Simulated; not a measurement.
Debugging a ladder of basis sets of ClGeH5Si, SMILES [SiH3][GeH2][Cl] (the Python package of the program (0.2.0)).

Notebook, run cell by cell (the value of a cell's last expression is shown):

**Cell 1**
```python
import warnings

import dft as az
```

**Cell 2**
```python
GEOMETRY = """
Si   -0.80130    0.74750   -0.27310
Ge    0.72690   -0.84050    0.15660
Cl    1.96260   -0.18500    1.77580
H    -1.63580    0.36290   -1.39680
H    -0.16850    2.03560   -0.67310
H    -1.66930    1.03190    0.91410
H     1.62310   -1.07080   -1.10260
H     0.05440   -2.13870    0.54330
"""
```

**Cell 3**
```python
warnings.simplefilter("ignore", az.DeckWarning)
```

**Cell 4**
```python
molecule = az.Crystal.molecule()
for line in GEOMETRY.strip().splitlines():
    symbol, *xyz = line.split()
    molecule = molecule.atom(symbol, [float(v) for v in xyz])
```

**Cell 5**
```python
calc = (
    molecule.calculation()
    .functional("PBE0", dispersion="d4")
    .basis(500)  # a bare number is in eV
)
```

**Cell 6**
```python
energies = {}
for basis in ["def2-SVP", "def2-SVPD", "def2-TZVP", "def2-TZVPP"]:
    r = calc.basis(gaussian=basis).run(threads=1).report
    size = r["n_frozen"] + r["n_occupied"][0] + r["n_virtual"][0]
    energies[basis] = (r["reference_energy_ev"] / 27.211386246, r["free_energy_ev"] / 27.211386246)
    print(f"{basis:14s} {size:4d} orbitals  reference {energies[basis][0]:14.6f} Ha  total {energies[basis][1]:14.6f} Ha")
```
Output:
```text
Traceback (most recent call last):
  File "<cell 6>", line 3, in <module>
    r = calc.basis(gaussian=basis).run(threads=1).report
        ~~~~~~~~~~~~~~~~~~~~~~~~~~~~~~^^^^^^^^^^^
  ...
dft.RefusalError: invalid value for `basis.gaussian`: such a run doesn't read basis.ecutwfc; remove what it names
```

Find the fault and give the corrected session.

The fault: a plane-wave cutoff beside a Gaussian basis. The change:

```diff
--- before
+++ after
@@
 # %%
-calc = (
-    molecule.calculation()
-    .functional("PBE0", dispersion="d4")
-    .basis(500)  # a bare number is in eV
-)
+calc = molecule.calculation().functional("PBE0", dispersion="d4")
```

Notebook, run cell by cell (the value of a cell's last expression is shown):

(earlier cells as before)

**Cell 5**
```python
calc = molecule.calculation().functional("PBE0", dispersion="d4")
```

**Cell 6**
```python
energies = {}
for basis in ["def2-SVP", "def2-SVPD", "def2-TZVP", "def2-TZVPP"]:
    r = calc.basis(gaussian=basis).run(threads=1).report
    size = r["n_frozen"] + r["n_occupied"][0] + r["n_virtual"][0]
    energies[basis] = (r["reference_energy_ev"] / 27.211386246, r["free_energy_ev"] / 27.211386246)
    print(f"{basis:14s} {size:4d} orbitals  reference {energies[basis][0]:14.6f} Ha  total {energies[basis][1]:14.6f} Ha")
```
Output:
```text
def2-SVP         93 orbitals  reference   -2828.689012 Ha  total   -2828.694637 Ha
def2-SVPD       129 orbitals  reference   -2828.700192 Ha  total   -2828.705817 Ha
def2-TZVP       152 orbitals  reference   -2829.213597 Ha  total   -2829.219223 Ha
def2-TZVPP      202 orbitals  reference   -2829.214595 Ha  total   -2829.220220 Ha
```

**Cell 7**
```python
last = energies["def2-TZVPP"][1]
for basis, (_, total) in energies.items():
    print(f"{basis:14s} lies {27.211386 * (total - last):9.4f} eV above def2-TZVPP")
```
Output:
```text
def2-SVP       lies   14.3018 eV above def2-TZVPP
def2-SVPD      lies   13.9976 eV above def2-TZVPP
def2-TZVP      lies    0.0271 eV above def2-TZVPP
def2-TZVPP     lies    0.0000 eV above def2-TZVPP
```

The drop along the ladder measures the basis error, and is no property of the molecule. The geometry is a force-field or estimated start, not a minimum of this method, and the last set is no limit. Much of the fall in a total is atomic energy, which cancels in bond and reaction energies. Total less reference energy is the dispersion correction. Finished in 21 s on 1 thread of Arm Neoverse V1, with other jobs on the host, peak memory 0.49 GiB.
